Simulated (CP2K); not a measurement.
**C2H2BF (SMILES FB1C=C1) at MNDO**

Aim: the vertical singlet–triplet gap of C2H2BF at MNDO, from 2 runs. 

The calculation is run with CP2K 2026.2.

3 further runs of the same task are left out: 3 set aside as unsound or not needed.

**1. The structure to begin with**

The species is C2H2BF (6 atoms), meant as a singlet with charge 0. As SMILES, `FB1C=C1`. Geometry: relaxed at GFN2-xTB.

Bond lengths: F1–B2 1.318 Å, B2–C3 1.483 Å, B2–C4 1.483 Å, C3–C4 1.363 Å, C3–H5 1.071 Å, C4–H6 1.071 Å. Angles: F1–B2–C3 152.6°, F1–B2–C4 152.7°, C3–B2–C4 54.7°, B2–C3–C4 62.6°, B2–C4–C3 62.6°, B2–C3–H5 160.7°, C4–C3–H5 136.6°, B2–C4–H6 160.7°, C3–C4–H6 136.7°.

**2. A single-point energy at MNDO**

molecule.inp reads:

```
&FORCE_EVAL
    METHOD QUICKSTEP
    &DFT
        # Quickstep
        &QS
            METHOD MNDO
            EPS_DEFAULT 1.0E-10
            &SE
                &COULOMB
                    CUTOFF [angstrom] 50
                    RC_RANGE [angstrom] 0
                &END COULOMB
                &EXCHANGE
                    CUTOFF [angstrom] 50
                    RC_RANGE [angstrom] 0
                &END EXCHANGE
            &END SE
        &END QS
        # no periodic images
        &POISSON
            PERIODIC NONE
            POISSON_SOLVER ANALYTIC
        &END POISSON
        # SCF settings
        &SCF
            SCF_GUESS ATOMIC
            EPS_SCF 1.0E-06
            MAX_SCF 150
            ADDED_MOS 2
            &DIAGONALIZATION
                ALGORITHM STANDARD
            &END DIAGONALIZATION
            &MIXING
                METHOD DIRECT_P_MIXING
                ALPHA 0.4
            &END MIXING
        &END SCF
        &PRINT
            &MOMENTS
                PERIODIC F
                REFERENCE COM
                MAX_MOMENT 1
            &END MOMENTS
            &MO ON
                ENERGIES T
                OCCUPATION_NUMBERS T
                NDIGITS 6
                &EACH
                    QS_SCF 0
                &END EACH
                ADD_LAST NUMERIC
            &END MO
            &HIRSHFELD OFF
            &END HIRSHFELD
        &END PRINT
    &END DFT
    &SUBSYS
        # box in angstrom
        &CELL
            ABC 10.9 11.5 9.1
            PERIODIC NONE
        &END CELL
        &COORD
            UNIT bohr
            F     -2.0805507    -3.5297816     0.9149676
            B     -0.8468241    -1.4353037     0.3721438
            C      1.4912396     0.0994941     0.1909568
            C     -0.7162440     1.2142057    -0.5321847
            H      3.4412102     0.6314898     0.3000696
            H     -1.2888310     3.0198957    -1.2459720
        &END COORD
        &TOPOLOGY
            &CENTER_COORDINATES
            &END CENTER_COORDINATES
        &END TOPOLOGY
    &END SUBSYS
&END FORCE_EVAL

&GLOBAL
    PROJECT molecule
    RUN_TYPE ENERGY
    PRINT_LEVEL MEDIUM
&END GLOBAL
```

Run with:

```console
$ OMP_NUM_THREADS=1 cp2k.psmp -i molecule.inp -o molecule.out
```

The program printed, shortened:

```text
CP2K| version string:                                       CP2K version 2026.2
[...]
 GLOBAL| Method name                                                        CP2K
[...]
 GLOBAL| Run type                                                         ENERGY
[...]
                             - Atoms:                                          6
[...]
                             - Spherical basis functions:                     18
[...]
 Number of electrons:                                                         20
[...]
     1 P_Mix/Diag. 0.40E+00    0.0     0.74857339       -25.1710560789 -2.52E+01
[...]
    15 DIIS/Diag.  0.61E-07    0.0     0.00000011       -30.6137076637 -1.55E-12
  *** SCF run converged in    15 steps ***
  Core-core repulsion energy [eV]:                           1007.76144662924082
  Core Hamiltonian energy [eV]:                             -1351.16091707342935
  Two-electron integral energy [eV]:                         -979.28376013202762
  Electronic energy [eV]:                                   -1840.80279713944310
  Total energy [eV]:                                         -833.04135051020228
  Atomic reference energy [eV]:                               831.85684647605990
  Heat of formation [kcal/mol]:                               -27.31531410060637
[...]
 SE_DIPOLE| Moment [Debye]         -1.06557954      -1.80966081       0.46853774
 SE_DIPOLE| Derivative [a.u.]       0.00000000       0.00000000       0.00000000
 ENERGY| Total FORCE_EVAL ( QS ) energy [hartree]            -30.613707663731692
[...]
```

It took 0.26 s on 1 thread of Arm Neoverse V1, shared host.

**3. The triplet, same level**

run.inp reads:

```
&GLOBAL
  PROJECT run
  RUN_TYPE ENERGY
  PRINT_LEVEL MEDIUM
&END GLOBAL

&FORCE_EVAL
  METHOD QUICKSTEP
  &DFT
    MULTIPLICITY 3
    UKS T
    &QS
      METHOD MNDO
      EPS_DEFAULT 1.0E-10
      &SE
        &COULOMB
          CUTOFF [angstrom] 50
          RC_RANGE [angstrom] 0
        &END COULOMB
        &EXCHANGE
          CUTOFF [angstrom] 50
          RC_RANGE [angstrom] 0
        &END EXCHANGE
      &END SE
    &END QS
    &POISSON
      PERIODIC NONE
      POISSON_SOLVER ANALYTIC
    &END POISSON
    &SCF
      SCF_GUESS ATOMIC
      EPS_SCF 1.0E-06
      MAX_SCF 80
      &DIAGONALIZATION
        ALGORITHM STANDARD
      &END DIAGONALIZATION
      &MIXING
        METHOD DIRECT_P_MIXING
        ALPHA 0.4
      &END MIXING
    &END SCF
    &PRINT
      &MOMENTS
        PERIODIC F
        REFERENCE COM
        MAX_MOMENT 1
      &END MOMENTS
      &MO ON
        ENERGIES T
        OCCUPATION_NUMBERS T
        NDIGITS 6
        &EACH
          QS_SCF 0
        &END EACH
        ADD_LAST NUMERIC
      &END MO
      &HIRSHFELD OFF
      &END HIRSHFELD
    &END PRINT
  &END DFT
  &SUBSYS
    &CELL
      ABC 10.9 11.5 9.1
      PERIODIC NONE
    &END CELL
    &COORD
      UNIT bohr
      F     -2.0805507    -3.5297816     0.9149676
      B     -0.8468241    -1.4353037     0.3721438
      C      1.4912396     0.0994941     0.1909568
      C     -0.7162440     1.2142057    -0.5321847
      H      3.4412102     0.6314898     0.3000696
      H     -1.2888310     3.0198957    -1.2459720
    &END COORD
    &TOPOLOGY
      &CENTER_COORDINATES
      &END CENTER_COORDINATES
    &END TOPOLOGY
  &END SUBSYS
&END FORCE_EVAL
```

Run with:

```console
$ OMP_NUM_THREADS=1 cp2k.psmp -i run.inp -o run.out
```

The program printed, shortened:

```text
CP2K| version string:                                       CP2K version 2026.2
[...]
 GLOBAL| Method name                                                        CP2K
[...]
 GLOBAL| Run type                                                         ENERGY
[...]
                             - Atoms:                                          6
[...]
                             - Spherical basis functions:                     18
[...]
 Number of electrons:                                                         11
[...]
     1 P_Mix/Diag. 0.40E+00    0.0     0.62224688       -25.1710560789 -2.52E+01
[...]
    32 DIIS/Diag.  0.77E-06    0.0     0.00000057       -30.4571282548 -1.10E-11
  *** SCF run converged in    32 steps ***
  Core-core repulsion energy [eV]:                           1007.76144662924082
  Core Hamiltonian energy [eV]:                             -1350.79093753844609
  Two-electron integral energy [eV]:                         -971.50223440347463
  Electronic energy [eV]:                                   -1836.54205474018318
  Total energy [eV]:                                         -828.78060811094258
  Atomic reference energy [eV]:                               831.85684647605990
  Heat of formation [kcal/mol]:                                70.93974758165406
[...]
 SE_DIPOLE| Moment [Debye]         -1.34232735      -2.27464435       0.59107086
 SE_DIPOLE| Derivative [a.u.]       0.00000000       0.00000000       0.00000000
 ENERGY| Total FORCE_EVAL ( QS ) energy [hartree]            -30.457128254844584
[...]
```

Run time: 0.3 s. Hardware: 1 thread of Arm Neoverse V1, shared host.

**4. What came out**

At MNDO:

| quantity | value |
| --- | --- |
| singlet: total energy | -30.61371 Eh |
| singlet: dipole moment | 2.15 D |
| singlet: HOMO energy | -11.07 eV |
| singlet: LUMO energy | 0.54 eV |
| singlet: HOMO–LUMO gap | 11.61 eV |
| singlet: heat of formation | -27.3 kcal/mol |
| triplet: total energy | -30.45713 Eh |
| triplet: dipole moment | 2.71 D |
| triplet: HOMO energy (highest over α and β) | -6.93 eV |
| triplet: heat of formation | 70.9 kcal/mol |
| vertical energy of the triplet above the singlet | 4.261 eV |

In words: At this shape the triplet lies 4.26 eV (98 kcal/mol) above the singlet.
